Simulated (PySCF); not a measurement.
# BH₆NO₂Si: NMR shifts at several levels of theory

How much do the NMR shifts of BH₆NO₂Si (`N[SiH2]B(O)O`) depend on the level of theory, and what does each level cost?

The runs use PySCF 2.14.0, with density-fitted response routines of our own; the level of theory stands in each step. All values are computed, except where a source is named. Atoms count from 0, in the outputs and in this text.

## 1. The molecule as given

11 atoms, charge 0, multiplicity 1; geometry from: GFN2-xTB. The atoms were then displaced at random by about 0.01 Å, so the start is not that level's minimum.

Bonds of the start (Å): N0–Si1 1.74, Si1–B2 1.99, B2–O3 1.32, B2–O4 1.35, N0–H5 1.01, N0–H6 1.00, Si1–H7 1.48, Si1–H8 1.50, O3–H9 0.99, O4–H10 0.96.

## 2. Geometry optimisation at PBE0-D3(BJ)/def2-SVP

The job: settings as JSON, then the geometry in Å.

```
{"job": {"xc": "PBE0", "basis": "def2-SVP", "d3": "d3bj", "grid": 1, "shake": 0.01, "kind": "geom"}, "charge": 0, "multiplicity": 1}
N      1.734790     0.282260    -0.734440
Si     0.741990    -0.180730     0.619510
B     -1.162910    -0.127500     0.054350
O     -1.708320    -1.271850    -0.325800
O     -1.934990     0.983590     0.025510
H      1.526240    -0.122860    -1.631350
H      2.721590     0.377300    -0.610250
H      1.203670    -1.451040     1.210660
H      1.118270     0.852020     1.643480
H     -2.665440    -1.181180    -0.567310
H     -1.536770     1.814160     0.299970
```

The run is started by

```
> OMP_NUM_THREADS=1 python probes_run.py task.json out
```

One launch serves the whole session: the jobs run in the order shown.

Output:

```text
step   0  E = -522.62407439  max force = 0.034581
step   1  E = -522.62857665  max force = 0.010533
step   2  E = -522.62923530  max force = 0.003910
step   3  E = -522.62935147  max force = 0.001201
step   4  E = -522.62938381  max force = 0.001443
step   5  E = -522.62940837  max force = 0.001352
step   6  E = -522.62942777  max force = 0.000777
step   7  E = -522.62944863  max force = 0.000770
step   8  E = -522.62945302  max force = 0.002764
step   9  E = -522.62950717  max force = 0.002555
step  10  E = -522.62959737  max force = 0.000780
step  11  E = -522.62964708  max force = 0.000612
step  12  E = -522.62968270  max force = 0.000470
step  13  E = -522.62996496  max force = 0.002668
step  14  E = -522.63019326  max force = 0.006328
step  15  E = -522.63072618  max force = 0.008976
step  16  E = -522.63168953  max force = 0.007038
step  17  E = -522.63366648  max force = 0.005696
step  18  E = -522.63416448  max force = 0.003794
step  19  E = -522.63435699  max force = 0.004719
step  20  E = -522.63508623  max force = 0.003707
step  21  E = -522.63528563  max force = 0.001384
step  22  E = -522.63524847  max force = 0.002349
step  23  E = -522.63539261  max force = 0.000628
step  24  E = -522.63549170  max force = 0.000734
step  25  E = -522.63555612  max force = 0.000552
step  26  E = -522.63557748  max force = 0.000493
step  27  E = -522.63558179  max force = 0.000222
optimisation converged
```

Wall time 1.7 min (1 thread of Arm Neoverse V1, shared host); peak memory 0.43 GiB.

Step by step: (the energy doesn't fall at every step)

```csv
step,energy from step 0 (eV),largest force component (eV/Å)
0,0.0000,1.7782
1,-0.1225,0.5416
2,-0.1404,0.2011
3,-0.1436,0.0618
4,-0.1445,0.0742
5,-0.1451,0.0695
6,-0.1457,0.0400
7,-0.1462,0.0396
8,-0.1464,0.1421
9,-0.1478,0.1314
10,-0.1503,0.0401
11,-0.1516,0.0315
12,-0.1526,0.0242
13,-0.1603,0.1372
14,-0.1665,0.3254
15,-0.1810,0.4616
16,-0.2072,0.3619
17,-0.2610,0.2929
18,-0.2746,0.1951
19,-0.2798,0.2427
20,-0.2996,0.1906
21,-0.3051,0.0712
22,-0.3041,0.1208
23,-0.3080,0.0323
24,-0.3107,0.0377
25,-0.3124,0.0284
26,-0.3130,0.0254
27,-0.3131,0.0114
```

Distances of close pairs at the start and the end, largest changes first:

| bond | before (Å) | after (Å) | change (Å) |
| --- | --- | --- | --- |
| Si1–B2 | 1.988 | 2.029 | +0.042 |
| N0–Si1 | 1.742 | 1.777 | +0.036 |
| B2–O3 | 1.323 | 1.355 | +0.032 |
| Si1–H7 | 1.475 | 1.501 | +0.026 |
| O3–H9 | 0.991 | 0.966 | -0.025 |
| N0–H6 | 0.999 | 1.017 | +0.018 |
| O4–H10 | 0.961 | 0.977 | +0.016 |
| N0–H5 | 1.006 | 1.018 | +0.012 |

The end geometry stands in the next job.

| at the end point | value |
| --- | --- |
| point group (found at 0.08 Å tolerance) | C1 |
| rotational constants (GHz, main isotopes) | 6.669, 2.586, 1.939 |
| dipole moment (D) | 1.85 |

## 3. Nuclear shieldings: PBE0/6-31G*

The job: settings as JSON, then the geometry in Å.

```
{"job": {"kind": "nmr", "xc": "PBE0", "basis": "6-31G*", "pop": true}, "charge": 0, "multiplicity": 1}
N      1.480463     0.742073    -0.360573
Si     0.680316    -0.435047     0.703888
B     -1.193901    -0.318292    -0.065073
O     -2.227717    -1.161266     0.173139
O     -1.345025     0.765765    -0.869326
H      1.772526     0.385347    -1.268184
H      2.257014     1.265822     0.034681
H      1.345867    -1.779823     0.745557
H      0.780619     0.144716     2.081639
H     -3.027336    -0.871493    -0.285372
H     -0.487195     1.232768    -0.908112
```

Method: GIAO PBE0/6-31G* NMR shielding, non-relativistic, gas phase.

Output:

```text
coarse grid: 9664 points
cycle   1  E = -522.7559830700  dE =  4.800e-01  |g| = 8.758e-01  |ddm| = 2.920e+00
cycle   2  E = -522.6241965694  dE =  1.318e-01  |g| = 1.208e+00  |ddm| = 1.378e+00
cycle   3  E = -522.9034852809  dE = -2.793e-01  |g| = 7.480e-02  |ddm| = 8.369e-01
cycle   4  E = -522.9046026979  dE = -1.117e-03  |g| = 3.492e-02  |ddm| = 8.925e-02
cycle   5  E = -522.9048233664  dE = -2.207e-04  |g| = 1.346e-02  |ddm| = 3.090e-02
cycle   6  E = -522.9048582714  dE = -3.491e-05  |g| = 1.993e-03  |ddm| = 1.053e-02
cycle   7  E = -522.9048592778  dE = -1.006e-06  |g| = 4.607e-04  |ddm| = 2.545e-03
final grid: 88776 points
cycle   8  E = -522.8539410364  dE = -2.157e-05  |g| = 7.300e-03  |ddm| = 1.706e-02
cycle   9  E = -522.8539294714  dE =  1.156e-05  |g| = 1.051e-02  |ddm| = 1.288e-02
cycle  10  E = -522.8539525338  dE = -2.306e-05  |g| = 4.367e-04  |ddm| = 7.606e-03
cycle  11  E = -522.8539525860  dE = -5.219e-08  |g| = 9.658e-05  |ddm| = 5.999e-04
cycle  12  E = -522.8539525882  dE = -2.262e-09  |g| = 3.515e-05  |ddm| = 1.302e-04
cycle  13  E = -522.8539525884  dE = -1.930e-10  |g| = 1.988e-05  |ddm| = 3.835e-05
converged SCF energy = -522.8539525884

GIAO shielding tensors (ppm)
atom      isotropic    diamagn.    paramagn.     s11        s22        s33       span
  0 N      263.425     320.027     -56.602    236.814    262.369    291.093     54.279
  1 Si     450.222     883.264    -433.042    395.792    432.407    522.467    126.675
  2 B       83.534     199.754    -116.220     70.307     73.287    107.007     36.701
  3 O      219.199     386.888    -167.689    106.585    252.665    298.346    191.761
  4 O      170.061     396.374    -226.313    -11.696    220.755    301.125    312.822
  5 H       32.985      30.418       2.567     26.495     28.894     43.566     17.071
  6 H       32.135      29.435       2.700     24.553     27.862     43.990     19.437
  7 H       27.197      29.568      -2.371     23.362     25.889     32.340      8.978
  8 H       27.208      29.973      -2.765     24.208     25.654     31.761      7.553
  9 H       27.918      27.278       0.640     23.355     23.957     36.443     13.087
 10 H       24.538      29.525      -4.987     16.156     25.152     32.306     16.149
```

It took 7 s on 1 thread of Arm Neoverse V1, shared host; peak memory 0.47 GiB.

The references, computed at this level on geometries of the same kind, shield at (ppm): 1H TMS 31.96, 29Si TMS 418.1, 15N NH3 259.4, 17O H2O 324.2, 11B BF3·OEt2 112.3. Their shielding less the atom's gives the shift. The references are single molecules in the gas phase, so shifts against H2O, NH3, PH3, H3PO4 or CFCl3 are not on the usual liquid scales and can be off by tens of ppm. Atoms listed in one row are averaged.

```csv
atoms,environment,σ (ppm),δ (ppm)
"H9, H10",hydrogen on an oxygen bonded to B,26.23,5.73
"H7, H8","hydrogen on a silicon bonded to B, N",27.20,4.76
"H5, H6",hydrogen on a nitrogen bonded to Si,32.56,-0.60
N0,"nitrogen bonded to Si, 2 H",263.4,-4.0
Si1,"silicon bonded to B, N, 2 H",450.2,-32.1
B2,"boron bonded to 2 O, Si",83.5,28.7
"O3, O4","oxygen bonded to B, H",194.6,129.5
```

The run also stored atomic charges by several schemes (e):

```
 atoms  Mulliken    IAO  Hirshfeld  ESP fit
    N0     -0.97  -0.82      -0.29    -1.03
   Si1      0.38   0.64       0.26     0.44
    B2      0.37   0.27       0.13     0.47
O3, O4     -0.60  -0.54      -0.25    -0.65
```

Mayer bond orders: N0–Si1 0.94, Si1–B2 0.94, B2–O3 1.22, B2–O4 1.22.

## 4. Shielding tensors: PBE0/6-311+G(2d,p)

Same as in step 3 but for these lines:

```diff
@@ -1,2 +1,2 @@
-{"job": {"kind": "nmr", "xc": "PBE0", "basis": "6-31G*", "pop": true}, "charge": 0, "multiplicity": 1}
+{"job": {"kind": "nmr", "xc": "PBE0", "basis": "6-311+G(2d,p)", "pop": true}, "charge": 0, "multiplicity": 1}
 N      1.480463     0.742073    -0.360573
```

Method: GIAO PBE0/6-311+G(2d,p) NMR shielding, non-relativistic, gas phase.

Output:

```text
coarse grid: 9664 points
cycle   1  E = -522.8327015810  dE =  4.651e-01  |g| = 9.088e-01  |ddm| = 2.630e+00
cycle   2  E = -522.6485252233  dE =  1.842e-01  |g| = 1.354e+00  |ddm| = 1.350e+00
cycle   3  E = -522.9819259844  dE = -3.334e-01  |g| = 7.768e-02  |ddm| = 8.360e-01
cycle   4  E = -522.9827809932  dE = -8.550e-04  |g| = 4.682e-02  |ddm| = 9.779e-02
cycle   5  E = -522.9831654316  dE = -3.844e-04  |g| = 1.432e-02  |ddm| = 3.187e-02
cycle   6  E = -522.9832012621  dE = -3.583e-05  |g| = 2.756e-03  |ddm| = 9.754e-03
cycle   7  E = -522.9832028336  dE = -1.571e-06  |g| = 7.980e-04  |ddm| = 2.787e-03
final grid: 88776 points
cycle   8  E = -522.9866010766  dE = -5.274e-05  |g| = 8.754e-03  |ddm| = 4.570e-02
cycle   9  E = -522.9865843678  dE =  1.671e-05  |g| = 1.268e-02  |ddm| = 1.170e-02
cycle  10  E = -522.9866143655  dE = -3.000e-05  |g| = 6.803e-04  |ddm| = 7.379e-03
cycle  11  E = -522.9866144574  dE = -9.190e-08  |g| = 2.233e-04  |ddm| = 7.257e-04
cycle  12  E = -522.9866144690  dE = -1.153e-08  |g| = 5.160e-05  |ddm| = 2.290e-04
cycle  13  E = -522.9866144693  dE = -3.458e-10  |g| = 3.037e-05  |ddm| = 5.092e-05
converged SCF energy = -522.9866144693

GIAO shielding tensors (ppm)
atom      isotropic    diamagn.    paramagn.     s11        s22        s33       span
  0 N      257.355     322.698     -65.343    233.206    258.774    280.085     46.880
  1 Si     398.414     877.823    -479.409    338.452    379.849    476.940    138.489
  2 B       71.088     186.423    -115.335     56.756     59.263     97.245     40.489
  3 O      206.210     389.319    -183.109     86.014    249.646    282.971    196.956
  4 O      150.852     391.435    -240.583    -32.974    202.425    283.104    316.077
  5 H       32.153      32.828      -0.675     25.956     28.187     42.315     16.358
  6 H       31.445      31.642      -0.197     24.332     27.376     42.626     18.294
  7 H       26.559      28.263      -1.704     22.966     25.107     31.603      8.637
  8 H       26.765      28.798      -2.033     23.937     25.354     31.004      7.067
  9 H       27.807      30.735      -2.928     22.846     23.916     36.660     13.815
 10 H       24.052      31.026      -6.975     15.766     23.313     33.075     17.309
```

Wall time 18 s (1 thread of Arm Neoverse V1, shared host); peak memory 0.85 GiB.

Key values: δ N0 4.5, Si1 -54.0, B2 31.3, O3 148.0, H9 5.58, H7 4.85 ppm (means over like atoms).

## 5. Nuclear shieldings: PBE0/def2-SVP

Same as in step 4 but for these lines:

```diff
@@ -1,2 +1,2 @@
-{"job": {"kind": "nmr", "xc": "PBE0", "basis": "6-311+G(2d,p)", "pop": true}, "charge": 0, "multiplicity": 1}
+{"job": {"kind": "nmr", "xc": "PBE0", "basis": "def2-SVP", "pop": true}, "charge": 0, "multiplicity": 1}
 N      1.480463     0.742073    -0.360573
```

Method: GIAO PBE0/def2-SVP NMR shielding, non-relativistic, gas phase.

Output:

```text
coarse grid: 9664 points
cycle   1  E = -522.4132009414  dE =  4.402e-01  |g| = 8.611e-01  |ddm| = 3.237e+00
cycle   2  E = -522.2794077951  dE =  1.338e-01  |g| = 1.201e+00  |ddm| = 1.603e+00
cycle   3  E = -522.5547475084  dE = -2.753e-01  |g| = 7.081e-02  |ddm| = 1.002e+00
cycle   4  E = -522.5556910516  dE = -9.435e-04  |g| = 3.485e-02  |ddm| = 8.966e-02
cycle   5  E = -522.5559105308  dE = -2.195e-04  |g| = 1.296e-02  |ddm| = 3.326e-02
cycle   6  E = -522.5559426217  dE = -3.209e-05  |g| = 2.055e-03  |ddm| = 1.113e-02
cycle   7  E = -522.5559436551  dE = -1.033e-06  |g| = 5.304e-04  |ddm| = 2.937e-03
final grid: 88776 points
cycle   8  E = -522.6287009346  dE = -2.684e-05  |g| = 7.820e-03  |ddm| = 1.909e-02
cycle   9  E = -522.6286871202  dE =  1.381e-05  |g| = 1.142e-02  |ddm| = 1.418e-02
cycle  10  E = -522.6287135195  dE = -2.640e-05  |g| = 3.569e-04  |ddm| = 8.647e-03
cycle  11  E = -522.6287135520  dE = -3.250e-08  |g| = 1.322e-04  |ddm| = 6.007e-04
cycle  12  E = -522.6287135556  dE = -3.625e-09  |g| = 6.027e-05  |ddm| = 1.757e-04
cycle  13  E = -522.6287135563  dE = -6.744e-10  |g| = 1.555e-05  |ddm| = 5.285e-05
converged SCF energy = -522.6287135563

GIAO shielding tensors (ppm)
atom      isotropic    diamagn.    paramagn.     s11        s22        s33       span
  0 N      267.438     311.619     -44.181    241.101    266.754    294.458     53.357
  1 Si     464.119     881.962    -417.842    410.434    447.982    533.942    123.507
  2 B       79.169     206.158    -126.989     64.237     67.930    105.342     41.105
  3 O      223.741     375.844    -152.104    106.991    255.013    309.218    202.227
  4 O      173.808     387.964    -214.157    -11.273    226.601    306.095    317.368
  5 H       32.115      31.516       0.599     25.570     28.036     42.738     17.168
  6 H       31.319      30.182       1.138     23.670     27.090     43.198     19.528
  7 H       26.779      29.934      -3.154     22.975     25.412     31.951      8.976
  8 H       26.918      30.296      -3.378     24.027     25.356     31.373      7.346
  9 H       27.165      28.571      -1.406     22.002     23.043     36.451     14.450
 10 H       23.736      32.502      -8.766     14.945     23.968     32.295     17.350
```

Run time: 7.4 s. Hardware: 1 thread of Arm Neoverse V1, shared host; peak memory 0.53 GiB.

This run: δ N0 2.4, Si1 -56.9, B2 31.5, O3 144.3, H9 5.89, H7 4.49 ppm (means over like atoms).

## 6. Shielding tensors: PBE0/def2-TZVP

Same as in step 5 but for these lines:

```diff
@@ -1,2 +1,2 @@
-{"job": {"kind": "nmr", "xc": "PBE0", "basis": "def2-SVP", "pop": true}, "charge": 0, "multiplicity": 1}
+{"job": {"kind": "nmr", "xc": "PBE0", "basis": "def2-TZVP", "pop": true}, "charge": 0, "multiplicity": 1}
 N      1.480463     0.742073    -0.360573
```

Level: GIAO PBE0/def2-TZVP NMR shielding, non-relativistic, gas phase.

Output:

```text
coarse grid: 9664 points
cycle   1  E = -522.8599581399  dE =  4.627e-01  |g| = 9.161e-01  |ddm| = 2.425e+00
cycle   2  E = -522.6837607301  dE =  1.762e-01  |g| = 1.349e+00  |ddm| = 1.288e+00
cycle   3  E = -523.0108394535  dE = -3.271e-01  |g| = 7.681e-02  |ddm| = 8.230e-01
cycle   4  E = -523.0117205699  dE = -8.811e-04  |g| = 4.592e-02  |ddm| = 7.919e-02
cycle   5  E = -523.0120911247  dE = -3.706e-04  |g| = 1.433e-02  |ddm| = 2.929e-02
cycle   6  E = -523.0121272536  dE = -3.613e-05  |g| = 2.729e-03  |ddm| = 8.729e-03
cycle   7  E = -523.0121288076  dE = -1.554e-06  |g| = 7.791e-04  |ddm| = 2.803e-03
final grid: 88776 points
cycle   8  E = -523.0053938799  dE = -6.438e-05  |g| = 8.295e-03  |ddm| = 4.280e-02
cycle   9  E = -523.0053787583  dE =  1.512e-05  |g| = 1.211e-02  |ddm| = 1.028e-02
cycle  10  E = -523.0054064190  dE = -2.766e-05  |g| = 5.925e-04  |ddm| = 6.364e-03
cycle  11  E = -523.0054064885  dE = -6.949e-08  |g| = 2.049e-04  |ddm| = 6.806e-04
cycle  12  E = -523.0054064979  dE = -9.407e-09  |g| = 5.700e-05  |ddm| = 2.164e-04
cycle  13  E = -523.0054064984  dE = -4.493e-10  |g| = 3.113e-05  |ddm| = 4.405e-05
converged SCF energy = -523.0054064984

GIAO shielding tensors (ppm)
atom      isotropic    diamagn.    paramagn.     s11        s22        s33       span
  0 N      259.279     312.623     -53.344    233.864    261.307    282.667     48.804
  1 Si     386.940     878.111    -491.171    325.360    368.015    467.445    142.085
  2 B       71.320     195.803    -124.483     57.000     59.208     97.753     40.753
  3 O      206.781     382.353    -175.572     85.966    249.042    285.336    199.370
  4 O      153.117     388.947    -235.831    -36.411    210.135    285.627    322.038
  5 H       32.161      30.753       1.408     25.981     28.186     42.316     16.336
  6 H       31.411      29.762       1.649     24.280     27.342     42.612     18.332
  7 H       26.545      29.698      -3.153     23.015     25.063     31.556      8.541
  8 H       26.720      29.967      -3.247     23.963     25.237     30.961      6.999
  9 H       27.716      28.065      -0.349     22.787     23.888     36.473     13.685
 10 H       23.968      29.558      -5.589     15.606     23.351     32.948     17.342
```

It took 20 s on 1 thread of Arm Neoverse V1, shared host; peak memory 0.92 GiB.

This run: δ N0 6.7, Si1 -55.4, B2 31.3, O3 152.6, H9 5.64, H7 4.85 ppm (means over like atoms).

## 7. NMR shieldings: PBE0/cc-pVDZ

Same as in step 6 but for these lines:

```diff
@@ -1,2 +1,2 @@
-{"job": {"kind": "nmr", "xc": "PBE0", "basis": "def2-TZVP", "pop": true}, "charge": 0, "multiplicity": 1}
+{"job": {"kind": "nmr", "xc": "PBE0", "basis": "cc-pVDZ", "pop": true}, "charge": 0, "multiplicity": 1}
 N      1.480463     0.742073    -0.360573
```

Method: GIAO PBE0/cc-pVDZ NMR shielding, non-relativistic, gas phase.

Output:

```text
coarse grid: 9664 points
cycle   1  E = -522.7487717079  dE =  5.047e-01  |g| = 8.710e-01  |ddm| = 6.111e+00
cycle   2  E = -522.6103299952  dE =  1.384e-01  |g| = 1.218e+00  |ddm| = 2.647e+00
cycle   3  E = -522.8927959999  dE = -2.825e-01  |g| = 7.424e-02  |ddm| = 1.529e+00
cycle   4  E = -522.8938442781  dE = -1.048e-03  |g| = 3.706e-02  |ddm| = 1.765e-01
cycle   5  E = -522.8940916659  dE = -2.474e-04  |g| = 1.338e-02  |ddm| = 5.814e-02
cycle   6  E = -522.8941260797  dE = -3.441e-05  |g| = 2.047e-03  |ddm| = 2.087e-02
cycle   7  E = -522.8941271389  dE = -1.059e-06  |g| = 5.252e-04  |ddm| = 4.797e-03
final grid: 88776 points
cycle   8  E = -522.9016573235  dE = -2.768e-05  |g| = 7.225e-03  |ddm| = 3.910e-02
cycle   9  E = -522.9016456115  dE =  1.171e-05  |g| = 1.048e-02  |ddm| = 2.388e-02
cycle  10  E = -522.9016685398  dE = -2.293e-05  |g| = 4.659e-04  |ddm| = 1.390e-02
cycle  11  E = -522.9016685971  dE = -5.729e-08  |g| = 1.184e-04  |ddm| = 1.324e-03
cycle  12  E = -522.9016686003  dE = -3.207e-09  |g| = 4.665e-05  |ddm| = 2.646e-04
cycle  13  E = -522.9016686006  dE = -3.689e-10  |g| = 2.122e-05  |ddm| = 7.637e-05
converged SCF energy = -522.9016686006

GIAO shielding tensors (ppm)
atom      isotropic    diamagn.    paramagn.     s11        s22        s33       span
  0 N      270.436     308.545     -38.109    243.979    269.171    298.158     54.179
  1 Si     466.597     885.272    -418.675    416.751    451.762    531.279    114.528
  2 B       82.095     206.012    -123.917     66.463     70.089    109.734     43.270
  3 O      223.963     376.333    -152.370    106.544    258.062    307.283    200.739
  4 O      172.451     387.220    -214.769    -15.099    226.207    306.246    321.345
  5 H       32.139      31.078       1.061     25.564     28.161     42.694     17.131
  6 H       31.339      29.886       1.452     23.644     27.238     43.135     19.491
  7 H       26.807      30.145      -3.338     22.922     25.344     32.154      9.232
  8 H       26.951      30.519      -3.569     23.961     25.389     31.502      7.541
  9 H       27.466      29.593      -2.127     22.458     23.251     36.688     14.230
 10 H       23.843      32.872      -9.029     15.033     24.387     32.109     17.076
```

Run time: 8.2 s. Hardware: 1 thread of Arm Neoverse V1, shared host; peak memory 0.56 GiB.

This run: δ N0 2.7, Si1 -48.0, B2 31.7, O3 145.1, H9 5.64, H7 4.41 ppm (means over like atoms).

## 8. Nuclear shieldings: PBE0/cc-pVTZ

Same as in step 7 but for these lines:

```diff
@@ -1,2 +1,2 @@
-{"job": {"kind": "nmr", "xc": "PBE0", "basis": "cc-pVDZ", "pop": true}, "charge": 0, "multiplicity": 1}
+{"job": {"kind": "nmr", "xc": "PBE0", "basis": "cc-pVTZ", "pop": true}, "charge": 0, "multiplicity": 1}
 N      1.480463     0.742073    -0.360573
```

Method: GIAO PBE0/cc-pVTZ NMR shielding, non-relativistic, gas phase.

Output:

```text
coarse grid: 9664 points
cycle   1  E = -522.8556624680  dE =  4.644e-01  |g| = 9.148e-01  |ddm| = 6.362e+00
cycle   2  E = -522.6888575034  dE =  1.668e-01  |g| = 1.335e+00  |ddm| = 2.795e+00
cycle   3  E = -523.0053012101  dE = -3.164e-01  |g| = 7.605e-02  |ddm| = 1.715e+00
cycle   4  E = -523.0061934352  dE = -8.922e-04  |g| = 4.489e-02  |ddm| = 1.556e-01
cycle   5  E = -523.0065404000  dE = -3.470e-04  |g| = 1.433e-02  |ddm| = 6.304e-02
cycle   6  E = -523.0065761472  dE = -3.575e-05  |g| = 2.643e-03  |ddm| = 1.979e-02
cycle   7  E = -523.0065776309  dE = -1.484e-06  |g| = 7.156e-04  |ddm| = 5.336e-03
final grid: 88776 points
cycle   8  E = -523.0003090862  dE = -7.544e-05  |g| = 8.367e-03  |ddm| = 8.550e-02
cycle   9  E = -523.0002938444  dE =  1.524e-05  |g| = 1.223e-02  |ddm| = 2.478e-02
cycle  10  E = -523.0003218098  dE = -2.797e-05  |g| = 5.351e-04  |ddm| = 1.503e-02
cycle  11  E = -523.0003218668  dE = -5.697e-08  |g| = 2.120e-04  |ddm| = 1.270e-03
cycle  12  E = -523.0003218769  dE = -1.009e-08  |g| = 6.228e-05  |ddm| = 4.202e-04
cycle  13  E = -523.0003218774  dE = -5.411e-10  |g| = 3.174e-05  |ddm| = 9.801e-05
cycle  14  E = -523.0003218776  dE = -1.762e-10  |g| = 3.035e-06  |ddm| = 3.719e-05
converged SCF energy = -523.0003218776

GIAO shielding tensors (ppm)
atom      isotropic    diamagn.    paramagn.     s11        s22        s33       span
  0 N      262.256     301.379     -39.123    234.429    262.159    290.179     55.750
  1 Si     409.439     888.813    -479.374    350.576    388.448    489.293    138.717
  2 B       71.811     197.491    -125.680     57.871     60.316     97.245     39.374
  3 O      207.556     377.562    -170.006     86.015    249.808    286.845    200.830
  4 O      154.479     388.730    -234.250    -36.515    211.049    288.903    325.418
  5 H       31.826      30.747       1.079     25.431     27.610     42.436     17.005
  6 H       31.068      29.858       1.211     23.701     26.730     42.774     19.074
  7 H       26.553      29.628      -3.075     22.932     25.046     31.679      8.747
  8 H       26.756      29.872      -3.115     23.937     25.215     31.118      7.181
  9 H       27.198      29.440      -2.242     22.031     23.169     36.395     14.364
 10 H       23.396      30.952      -7.556     14.815     22.608     32.766     17.952
```

Run time: 32 s. Hardware: 1 thread of Arm Neoverse V1, shared host; peak memory 0.9 GiB.

This run: δ N0 4.5, Si1 -49.4, B2 30.9, O3 153.8, H9 5.99, H7 4.64 ppm (means over like atoms).

[end of part 1 of 2]
